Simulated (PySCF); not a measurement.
# C₃H₉Sb: NMR shieldings

Aim: compute the NMR shieldings of C₃H₉Sb (`[CH3][Sb]([CH3])[CH3]`).

Programs: PySCF 2.14.0, with routines of our own; each step states its level. All values are computed. Atoms count from 0.

4 further runs of the same task are left out: 4 for a known fault of the program.

## 1. The starting structure

13 atoms, charge 0, multiplicity 1; geometry from: GFN2-xTB.

## 2. Relaxing the molecule at PBE0-D3(BJ)/def2-SVP

What the job is given:

```
{"job": {"xc": "PBE0", "basis": "def2-SVP", "d3": "d3bj", "grid": 1, "maxiter": 30, "shake": 0.03, "kind": "geom"}, "charge": 0, "multiplicity": 1}
Sb     0.073750    -0.072010     1.238190
C      1.805560    -0.017790     0.026370
H      2.391230     0.826490     0.284380
H      1.666000     0.079700    -1.028840
H      2.361680    -0.944520     0.171420
C     -0.920520     1.590290     0.041770
H     -0.773720     1.347960    -1.006480
H     -0.390010     2.543440     0.250380
H     -1.967140     1.660820     0.353980
C     -0.918800    -1.578450     0.088110
H     -2.006960    -1.585690     0.260350
H     -0.485360    -2.529640     0.368040
H     -0.805080    -1.372720    -1.025470
```

On the command line:

```sh
$ OMP_NUM_THREADS=1 python heavy_run.py task.json out
```

This one command runs all jobs of the session in turn.

Standard output:

```text
step   0  E = -359.73994868  max force = 0.029498
step   1  E = -359.74879634  max force = 0.006743
step   2  E = -359.74955253  max force = 0.003775
step   3  E = -359.74966164  max force = 0.001280
step   4  E = -359.74967525  max force = 0.000392
optimisation converged
```

Run time: 20 s. Hardware: 1 thread of Intel Xeon 6975P-C, shared host; peak memory 0.45 GiB.

Along the way:

```
step  energy from step 0 (eV)  largest force component (eV/Å)
   0                   0.0000                          1.5168
   1                  -0.2408                          0.3467
   2                  -0.2613                          0.1941
   3                  -0.2643                          0.0658
   4                  -0.2647                          0.0202
```

Close pairs (by a distance rule), those that changed most:

```
  bond  before (Å)  after (Å)  change (Å)
Sb0–C5       2.277      2.171      -0.105
Sb0–C1       2.114      2.172      +0.057
 C1–H2       1.059      1.099      +0.040
C9–H12       1.138      1.100      -0.038
Sb0–C9       2.139      2.172      +0.033
 C1–H3       1.069      1.099      +0.031
C9–H11       1.082      1.099      +0.017
 C5–H6       1.086      1.100      +0.014
```

The final coordinates are the input of the step that follows.

| at the end point | value |
| --- | --- |
| rotational constants (GHz, main isotopes) | 3.728, 3.715, 2.973 |
| dipole moment (D) | 0.62 |

## 3. NMR shieldings: PBE/pcSseg-1 Sb:us-x2c-TZVPall-2c, spin–orbit

What the job is given:

```
{"job": {"xc": "PBE", "basis": {"default": "pcSseg-1", "Sb": "us-x2c-TZVPall-2c"}, "rel": "so", "kind": "hnmr"}, "charge": 0, "multiplicity": 1}
Sb     0.027883    -0.007689     1.205034
C      1.843257    -0.017810     0.013228
H      2.471377     0.842838     0.284213
H      1.595417     0.034455    -1.056569
H      2.411132    -0.938552     0.210651
C     -0.902072     1.592144     0.068789
H     -0.821038     1.386236    -1.008596
H     -0.404842     2.546841     0.294111
H     -1.963785     1.676836     0.342339
C     -0.930527    -1.586871     0.061887
H     -2.008365    -1.596266     0.279917
H     -0.509346    -2.563009     0.342166
H     -0.778462    -1.421275    -1.014971
```

With the program's defaults for keys left out, this is: PBE/pcSseg-1 Sb:us-x2c-TZVPall-2c GIAO NMR shielding, X2C with spin-orbit coupling, screened-nuclear two-electron part, Gaussian nuclei, gas phase.

Standard output:

```text
spin-free SCF
coarse grid: 45816 points
cycle   1  E = -6599.8270058014  dE = -3.656e-01  |g| = 7.035e-01  |ddm| = 1.389e+01
cycle   2  E = -6599.5200846650  dE =  3.069e-01  |g| = 1.225e+00  |ddm| = 1.739e+00
cycle   3  E = -6599.9479068745  dE = -4.278e-01  |g| = 1.491e-01  |ddm| = 1.275e+00
cycle   4  E = -6599.9522763050  dE = -4.369e-03  |g| = 4.268e-02  |ddm| = 2.135e-01
cycle   5  E = -6599.9525950923  dE = -3.188e-04  |g| = 1.028e-02  |ddm| = 4.698e-02
cycle   6  E = -6599.9526058334  dE = -1.074e-05  |g| = 1.447e-03  |ddm| = 8.999e-03
cycle   7  E = -6599.9526062626  dE = -4.292e-07  |g| = 4.199e-04  |ddm| = 2.894e-03
final grid: 96016 points
cycle   8  E = -6599.9503579022  dE = -1.291e-06  |g| = 2.190e-03  |ddm| = 2.830e-03
cycle   9  E = -6599.9503576473  dE =  2.550e-07  |g| = 1.235e-03  |ddm| = 2.013e-03
cycle  10  E = -6599.9503575125  dE =  1.347e-07  |g| = 1.403e-03  |ddm| = 2.622e-03
cycle  11  E = -6599.9503579972  dE = -4.846e-07  |g| = 2.131e-04  |ddm| = 1.443e-03
cycle  12  E = -6599.9503580059  dE = -8.690e-09  |g| = 1.652e-05  |ddm| = 2.276e-04
converged SCF energy = -6599.9503580059
two-component SCF
cycle   1  E = -6599.2161326979  dE = -6.599e+03  |FDS-SDF| = 4.863e+01
cycle   2  E = -6600.8965457232  dE = -1.680e+00  |FDS-SDF| = 7.458e-02
cycle   3  E = -6600.8965473725  dE = -1.649e-06  |FDS-SDF| = 1.280e-02
cycle   4  E = -6600.8965398282  dE =  7.544e-06  |FDS-SDF| = 1.005e-02
cycle   5  E = -6600.8965528016  dE = -1.297e-05  |FDS-SDF| = 2.775e-03
cycle   6  E = -6600.8965547605  dE = -1.959e-06  |FDS-SDF| = 5.541e-04
cycle   7  E = -6600.8965548152  dE = -5.471e-08  |FDS-SDF| = 4.235e-05
cycle   8  E = -6600.8965548158  dE = -5.321e-10  |FDS-SDF| = 7.462e-06
converged, E = -6600.8965548158

Field gradients (au) and densities at the nuclei (bohr^-3)
atom        Vxx        Vyy        Vzz        centre      nuclear mean
  0 Sb     1.9019     1.9132    -3.8151     190946.642     189508.750
  1 C     -0.0152    -0.0296     0.0448        114.402        114.402
  2 H     -0.1470    -0.1540     0.3010          0.376          0.376
  3 H     -0.1461    -0.1551     0.3011          0.375          0.375
  4 H     -0.1468    -0.1538     0.3006          0.376          0.376
  5 C     -0.0151    -0.0291     0.0442        114.402        114.401
  6 H     -0.1456    -0.1546     0.3002          0.375          0.375
  7 H     -0.1468    -0.1537     0.3004          0.376          0.376
  8 H     -0.1468    -0.1538     0.3006          0.376          0.376
  9 C     -0.0154    -0.0290     0.0445        114.401        114.401
 10 H     -0.1468    -0.1537     0.3005          0.376          0.376
 11 H     -0.1469    -0.1540     0.3009          0.376          0.376
 12 H     -0.1454    -0.1545     0.2999          0.375          0.375
without picture change
  0 Sb                          -4.1391                    395241.722

Core orbital energies (eV)
atom   shell        mean    spread
  0 Sb 1s       -30243.904   0.000
  0 Sb 2s        -4601.310   0.000
  0 Sb 3s         -901.223   0.000
  0 Sb 4s         -147.407   0.000
  0 Sb 2p1/2     -4303.859   0.000
  0 Sb 2p3/2     -4053.609   0.015
  0 Sb 3p1/2      -779.922   0.000
  0 Sb 3p3/2      -733.619   0.041
  0 Sb 4p1/2      -106.428   0.000
  0 Sb 4p3/2       -97.854   0.093
  0 Sb 3d3/2      -519.446   0.034
  0 Sb 3d5/2      -509.982   0.044
  0 Sb 4d3/2       -33.097   0.112
  0 Sb 4d5/2       -31.871   0.154

Shielding tensors (ppm)
atom      isotropic    diamagn.    paramagn.     s11        s22        s33       span
  0 Sb     3273.89     4855.87    -1581.99    3219.20    3221.54    3380.91     161.71
  1 C       180.13      248.64      -68.51     172.56     182.68     185.15      12.59
  2 H        30.36       29.32        1.04      24.90      26.95      39.23      14.33
  3 H        30.28       31.49       -1.20      25.06      27.82      37.97      12.91
  4 H        30.36       29.40        0.96      24.91      27.01      39.17      14.25
  5 C       180.24      248.69      -68.45     172.12     183.56     185.04      12.92
  6 H        30.25       31.51       -1.26      25.03      27.80      37.93      12.90
  7 H        30.36       29.40        0.97      24.92      26.98      39.19      14.27
  8 H        30.38       29.38        1.00      24.93      26.97      39.25      14.31
  9 C       180.33      248.66      -68.33     172.17     183.73     185.09      12.92
 10 H        30.39       29.46        0.93      24.92      27.07      39.19      14.27
 11 H        30.36       29.30        1.06      24.90      26.93      39.25      14.34
 12 H        30.25       31.48       -1.24      25.01      27.80      37.93      12.92
```

It took 29 s on 1 thread of Intel Xeon 6975P-C, shared host; peak memory 1.1 GiB.

In short:

```
                       quantity       value
energy from spin-orbit coupling  -0.9462 Eh
```

## 4. NMR shieldings: PBE/pcSseg-1 Sb:us-x2c-TZVPall-2c, spin-free

Settings changed since step 3:

```diff
@@ -1,2 +1,2 @@
-{"job": {"xc": "PBE", "basis": {"default": "pcSseg-1", "Sb": "us-x2c-TZVPall-2c"}, "rel": "so", "kind": "hnmr"}, "charge": 0, "multiplicity": 1}
+{"job": {"xc": "PBE", "basis": {"default": "pcSseg-1", "Sb": "us-x2c-TZVPall-2c"}, "rel": "sf", "kind": "hnmr"}, "charge": 0, "multiplicity": 1}
 Sb     0.027883    -0.007689     1.205034
```

Level: PBE/pcSseg-1 Sb:us-x2c-TZVPall-2c GIAO NMR shielding, spin-free X2C, Gaussian nuclei, gas phase.

Standard output:

```text
spin-free SCF
coarse grid: 45816 points
cycle   1  E = -6599.8270058014  dE = -3.656e-01  |g| = 7.035e-01  |ddm| = 1.389e+01
cycle   2  E = -6599.5200846650  dE =  3.069e-01  |g| = 1.225e+00  |ddm| = 1.739e+00
cycle   3  E = -6599.9479068745  dE = -4.278e-01  |g| = 1.491e-01  |ddm| = 1.275e+00
cycle   4  E = -6599.9522763050  dE = -4.369e-03  |g| = 4.268e-02  |ddm| = 2.135e-01
cycle   5  E = -6599.9525950923  dE = -3.188e-04  |g| = 1.028e-02  |ddm| = 4.698e-02
cycle   6  E = -6599.9526058334  dE = -1.074e-05  |g| = 1.447e-03  |ddm| = 8.999e-03
cycle   7  E = -6599.9526062626  dE = -4.292e-07  |g| = 4.199e-04  |ddm| = 2.894e-03
final grid: 96016 points
cycle   8  E = -6599.9503579022  dE = -1.291e-06  |g| = 2.190e-03  |ddm| = 2.830e-03
cycle   9  E = -6599.9503576473  dE =  2.550e-07  |g| = 1.235e-03  |ddm| = 2.013e-03
cycle  10  E = -6599.9503575125  dE =  1.347e-07  |g| = 1.403e-03  |ddm| = 2.622e-03
cycle  11  E = -6599.9503579972  dE = -4.846e-07  |g| = 2.131e-04  |ddm| = 1.443e-03
cycle  12  E = -6599.9503580059  dE = -8.690e-09  |g| = 1.652e-05  |ddm| = 2.276e-04
converged SCF energy = -6599.9503580059
check of the scalar solution
cycle   1  E = -6599.9503580059  dE = -6.600e+03  |FDS-SDF| = 4.969e+00
cycle   2  E = -6599.9515633496  dE = -1.205e-03  |FDS-SDF| = 2.773e-03
cycle   3  E = -6599.9515633495  dE =  1.019e-10  |FDS-SDF| = 1.445e-04
cycle   4  E = -6599.9515633471  dE =  2.357e-09  |FDS-SDF| = 1.614e-04
cycle   5  E = -6599.9515633503  dE = -3.128e-09  |FDS-SDF| = 4.318e-05
converged, E = -6599.9515633503

Field gradients (au) and densities at the nuclei (bohr^-3)
atom        Vxx        Vyy        Vzz        centre      nuclear mean
  0 Sb     1.8966     1.9078    -3.8045     190827.327     189389.434
  1 C     -0.0149    -0.0294     0.0443        114.402        114.401
  2 H     -0.1470    -0.1540     0.3010          0.376          0.376
  3 H     -0.1460    -0.1551     0.3011          0.375          0.375
  4 H     -0.1468    -0.1538     0.3006          0.376          0.376
  5 C     -0.0148    -0.0289     0.0437        114.401        114.401
  6 H     -0.1456    -0.1546     0.3002          0.375          0.375
  7 H     -0.1468    -0.1537     0.3004          0.376          0.376
  8 H     -0.1468    -0.1538     0.3006          0.376          0.376
  9 C     -0.0151    -0.0288     0.0439        114.401        114.401
 10 H     -0.1468    -0.1537     0.3005          0.376          0.376
 11 H     -0.1469    -0.1540     0.3009          0.376          0.376
 12 H     -0.1454    -0.1545     0.2999          0.375          0.375
without picture change
  0 Sb                          -4.1302                    395256.446

Core orbital energies (eV)
atom   shell        mean    spread
  0 Sb 1s       -30245.641   0.000
  0 Sb 2s        -4601.644   0.000
  0 Sb 3s         -901.305   0.000
  0 Sb 4s         -147.432   0.000
  0 Sb 2p        -4133.924   0.022
  0 Sb 3p         -748.519   0.067
  0 Sb 4p         -100.616   0.137
  0 Sb 3d         -513.807   0.050
  0 Sb 4d          -32.375   0.184

Shielding tensors (ppm)
atom      isotropic    diamagn.    paramagn.     s11        s22        s33       span
  0 Sb     2439.36     5278.98    -2839.61    2400.84    2457.41    2459.84      58.99
  1 C       171.29      248.40      -77.11     162.10     165.07     186.71      24.60
  2 H        30.58       29.29        1.29      25.31      27.24      39.19      13.88
  3 H        30.75       31.47       -0.72      25.81      28.48      37.96      12.16
  4 H        30.59       29.38        1.21      25.34      27.32      39.11      13.78
  5 C       171.37      248.46      -77.09     162.73     164.82     186.56      23.82
  6 H        30.73       31.50       -0.78      25.78      28.47      37.92      12.14
  7 H        30.58       29.37        1.22      25.33      27.29      39.14      13.81
  8 H        30.60       29.35        1.25      25.34      27.27      39.20      13.86
  9 C       171.46      248.43      -76.97     163.08     164.65     186.64      23.56
 10 H        30.62       29.44        1.18      25.35      27.37      39.13      13.78
 11 H        30.58       29.27        1.31      25.31      27.23      39.21      13.90
 12 H        30.72       31.47       -0.75      25.76      28.47      37.93      12.17
```

It took 15 s on 1 thread of Intel Xeon 6975P-C, shared host; peak memory 0.95 GiB.

## 5. Shieldings side by side

| run | Sb0 | C9 | C5 | C1 | H6 | H12 | H3 | time |
| --- | --- | --- | --- | --- | --- | --- | --- | --- |
| step 3, PBE/pcSseg-1 Sb:us-x2c-TZVPall-2c, spin–orbit | 3273.9 | 180.3 | 180.2 | 180.1 | 30.3 | 30.2 | 30.3 | 29 s |
| step 4, PBE/pcSseg-1 Sb:us-x2c-TZVPall-2c, spin-free | 2439.4 | 171.5 | 171.4 | 171.3 | 30.7 | 30.7 | 30.8 | 15 s |

## 6. What came out

| quantity | value |
| --- | --- |
| rotational constants (main isotopes) | 3.73, 3.71, 2.97 GHz |
| energy from spin-orbit coupling (step 3, PBE/pcSseg-1 Sb:us-x2c-TZVPall-2c, spin–orbit) | -0.9462 Eh |
| shieldings (step 3, PBE/pcSseg-1 Sb:us-x2c-TZVPall-2c, spin–orbit) | Sb0 3273.9, C1 180.1, C5 180.2, C9 180.3 ppm |
| shieldings (step 4, PBE/pcSseg-1 Sb:us-x2c-TZVPall-2c, spin-free) | Sb0 2439.4, C1 171.3, C5 171.4, C9 171.5 ppm |

In words: The start was shaken at random, so part of the energy gained undoes that. Relaxing lowered the energy by 0.265 eV in 4 steps; the close pair that moved most is Sb0–C5, from 2.277 to 2.171 Å. A contracted two-component basis is stiff near heavy nuclei, so the absolute shieldings of the heavy atoms from it are rough. In step 3, Sb0 has the widest tensor, 162 ppm. Sb0 moves most between the runs, by 835 ppm; the labels say what changes from run to run.
